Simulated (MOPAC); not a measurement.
**PM3 run of CH6F2Si2 (SMILES C[SiH2][SiH](F)F)**

Aim: the vertical ionisation energy of CH6F2Si2 at PM3, from 2 runs. 

The results are computed with MOPAC 23.2.5.

3 further runs of the same task are left out: 3 set aside as unsound or not needed.

### 1 The molecule

The species is CH6F2Si2 (11 atoms), meant as a singlet with charge 0. As SMILES, `C[SiH2][SiH](F)F`. The shape was relaxed beforehand at PM3. This is one conformer, not always the lowest.

Bond lengths: C1–Si2 1.857 Å, Si2–Si3 2.459 Å, Si3–F4 1.597 Å, Si3–F5 1.597 Å, C1–H6 1.096 Å, C1–H7 1.095 Å, C1–H8 1.095 Å, Si2–H9 1.492 Å, Si2–H10 1.491 Å, Si3–H11 1.509 Å. Some angles: C1–Si2–Si3 110.9°, Si2–Si3–F4 113.6°, Si2–Si3–F5 112.7°, F4–Si3–F5 103.4°, C1–Si2–H9 110.6°, C1–Si2–H10 110.5°, Si3–Si2–H9 106.4°, Si3–Si2–H10 110.1°, Si2–C1–H6 111.4°, Si2–C1–H7 112.0°.

### 2 The harmonic vibrations at PM3

Contents of ch6f2si2.mop:

```
FORCE THERMO(200,600,200) PM3 AUX(PRECISION=6) THREADS=1
job CH6F2Si2

C     -1.066998 +1     0.721737 +1     1.308563 +1
Si    -0.273869 +1     0.803688 +1    -0.368457 +1
Si     1.073261 +1    -1.207557 +1    -0.799557 +1
F      0.233014 +1    -2.419768 +1    -1.411513 +1
F      2.215026 +1    -0.962750 +1    -1.888341 +1
H     -1.598325 +1     1.650413 +1     1.545921 +1
H     -0.330404 +1     0.561474 +1     2.103164 +1
H     -1.797300 +1    -0.091440 +1     1.377430 +1
H      0.660976 +1     1.963238 +1    -0.449491 +1
H     -1.309878 +1     0.964343 +1    -1.428947 +1
H      1.682527 +1    -1.607191 +1     0.521527 +1
```

Launch:

```bash
$ mopac ch6f2si2.mop
```

ch6f2si2.out:

```text
MOPAC v23.2.5
PM3 CALCULATION RESULTS
[...]
           Empirical Formula: C H6 Si2 F2  =    11 atoms
      MOLECULAR POINT GROUP   :   C1
[...]
 DIPOLE           X         Y         Z       TOTAL
 POINT-CHG.    -1.334    -0.438    -0.603     1.528
 HYBRID        -0.284    -0.174     0.003     0.333
 SUM           -1.618    -0.612    -0.599     1.831
          GRADIENT NORM =   0.03173
[...]
          ZERO POINT ENERGY      41.199 KCAL/MOL
[...]
 FREQUENCY            14.81         C  1 -- Si 2         +28.0% (999.0%)      0.0%
[...]
 FREQUENCY           101.65         C  1 -- H  6         +33.5% (594.9%)      1.5%
[...]
 FREQUENCY          1949.03         Si 3 -- H 11         +99.4% (100.0%)     99.9%
[...]
 FREQUENCY          3115.66         C  1 -- H  6         +67.3% ( 84.5%)     99.1%
[...]
 FREQUENCY          3121.09         C  1 -- H  8         +51.7% ( 74.1%)     97.6%
[...]
 FREQUENCY          3226.52         C  1 -- H  8         +35.3% ( 57.0%)     97.6%
[...]
   TEMP. (K)   PARTITION FUNCTION   H.O.F.    ENTHALPY  HEAT CAPACITY ENTROPY
                                   KCAL/MOL   CAL/MOLE    CAL/K/MOL  CAL/K/MOL
 298.00  VIB.     0.6631D+03                  3480.9365    21.6835    24.5918
         ROT.     0.2670D+06                   888.2803     2.9808    27.8112
         INT.     0.1771D+09                  4369.2168    24.6643    52.4030
         TRA.     0.1149D+28                  1480.4672     4.9680    40.0596
         TOT.                     -184.987    5849.6840    29.6324    92.4626
 200.00  VIB.     0.9120D+02                  1656.9259    15.3984    17.2530
         ROT.     0.1468D+06                   596.1613     2.9808    26.6226
[...]
           FORCE CONSTANT IN CARTESIAN COORDINATES (Millidynes/A)
    ATOM   CHEMICAL       X               Y               Z
   NUMBER   SYMBOL  FORCE CONSTANT  FORCE CONSTANT  FORCE CONSTANT
      1       C        4.932184        7.561038        7.666462
      2      Si        3.581875        2.937341        3.434550
      3      Si        6.339937        3.397867        6.444737
      4       F        0.402508        1.091696        4.850230
      5       F        4.990972        0.303357        1.059172
      6       H        1.213940        4.884205        0.689998
      7       H        1.255333        2.039123        3.524259
      8       H        1.254662        1.415704        4.158651
      9       H        0.495154        0.547079        1.517296
     10       H        0.494249        0.657437        1.402053
[...]
 * JOB ENDED NORMALLY *
[...]
```

It took 0.26 s on 1 thread of AMD EPYC 7R43 (Zen 3), shared host.

### 3 The doublet cation: a single-point energy at PM3

Contents of mol.mop:

```
PM3 DOUBLET 1SCF DISP CHARGE=1 AUX(PRECISION=6) THREADS=1


C     -1.066998 +1     0.721737 +1     1.308563 +1
Si    -0.273869 +1     0.803688 +1    -0.368457 +1
Si     1.073261 +1    -1.207557 +1    -0.799557 +1
F      0.233014 +1    -2.419768 +1    -1.411513 +1
F      2.215026 +1    -0.962750 +1    -1.888341 +1
H     -1.598325 +1     1.650413 +1     1.545921 +1
H     -0.330404 +1     0.561474 +1     2.103164 +1
H     -1.797300 +1    -0.091440 +1     1.377430 +1
H      0.660976 +1     1.963238 +1    -0.449491 +1
H     -1.309878 +1     0.964343 +1    -1.428947 +1
H      1.682527 +1    -1.607191 +1     0.521527 +1
```

Launch:

```bash
$ mopac mol.mop
```

mol.out (excerpt; [...] marks lines left out):

```text
MOPAC v23.2.5
PM3 CALCULATION RESULTS
[...]
           Empirical Formula: C H6 Si2 F2  =    11 atoms
      MOLECULAR POINT GROUP   :   C1
[...]
     SCF FIELD WAS ACHIEVED
[...]
                              SUM =         22.96117 KCAL/MOL = FINAL HEAT OF FORMATION
          TOTAL ENERGY            =      -1231.29032 EV
          ELECTRONIC ENERGY       =      -3115.67753 EV
          CORE-CORE REPULSION     =       1884.38721 EV
          COSMO AREA              =        142.84 SQUARE ANGSTROMS
          COSMO VOLUME            =        138.15 CUBIC ANGSTROMS
          IONIZATION POTENTIAL    =         14.278779 EV
          ALPHA SOMO LUMO (EV)    =        -14.279 -6.690
          BETA  SOMO LUMO (EV)    =        -15.433 -8.909
          NO. OF ALPHA ELECTRONS  =         16
          NO. OF BETA  ELECTRONS  =         15
          MOLECULAR WEIGHT        =        112.2262         POINT GROUP:  C1
[...]
                             CARTESIAN COORDINATES
   1    C       -1.066998000     0.721737000     1.308563000
[...]
              NET ATOMIC CHARGES AND DIPOLE CONTRIBUTIONS
  ATOM NO.   TYPE          CHARGE      No. of ELECS.   s-Pop       p-Pop
    1          C          -0.340307        4.3403     1.16310     3.17721
    2         Si           0.744156        3.2558     1.00421     2.25163
    3         Si           1.153593        2.8464     0.92394     1.92247
    4          F          -0.255280        7.2553     1.62006     5.63522
    5          F          -0.253785        7.2538     1.61859     5.63519
    6          H           0.115839        0.8842     0.88416
    7          H           0.078931        0.9211     0.92107
    8          H           0.078856        0.9211     0.92114
    9          H          -0.118441        1.1184     1.11844
   10          H          -0.110345        1.1103     1.11034
   11          H          -0.093218        1.0932     1.09322
 DIPOLE           X         Y         Z       TOTAL
 POINT-CHG.    -0.691     2.047     2.361     3.201
 HYBRID        -0.224     0.040     0.034     0.230
 SUM           -0.915     2.087     2.396     3.306
[...]
                    (S**2)  =    0.765891
[...]
 * JOB ENDED NORMALLY *
[...]
```

Wall time 0.06 s (1 thread of AMD EPYC 7R43 (Zen 3), shared host).

### 4 Outcome

Level: PM3.

| quantity | value |
| --- | --- |
| run 2, PM3: heat of formation | -185.0 kcal/mol |
| run 2, PM3: lowest harmonic wavenumber | 15 cm⁻¹ |
| run 2, PM3: highest harmonic wavenumber | 3227 cm⁻¹ |
| run 2, PM3: zero-point energy | 172.4 kJ/mol |
| doublet cation: total energy | -45.24908 Eh |
| doublet cation: HOMO energy (over α and β) | -14.28 eV |
| doublet cation: LUMO energy (over α and β) | -8.91 eV |
| doublet cation: heat of formation | 23.0 kcal/mol |
| doublet cation: ⟨S²⟩ | 0.766 |
| vertical ionisation energy (to the doublet cation) | 9.017 eV |

What this shows: Removing an electron at fixed nuclei costs 9.02 eV (870 kJ/mol). All 27 modes (run 2, PM3) are real, though the softest (15 cm⁻¹) is within numerical noise.
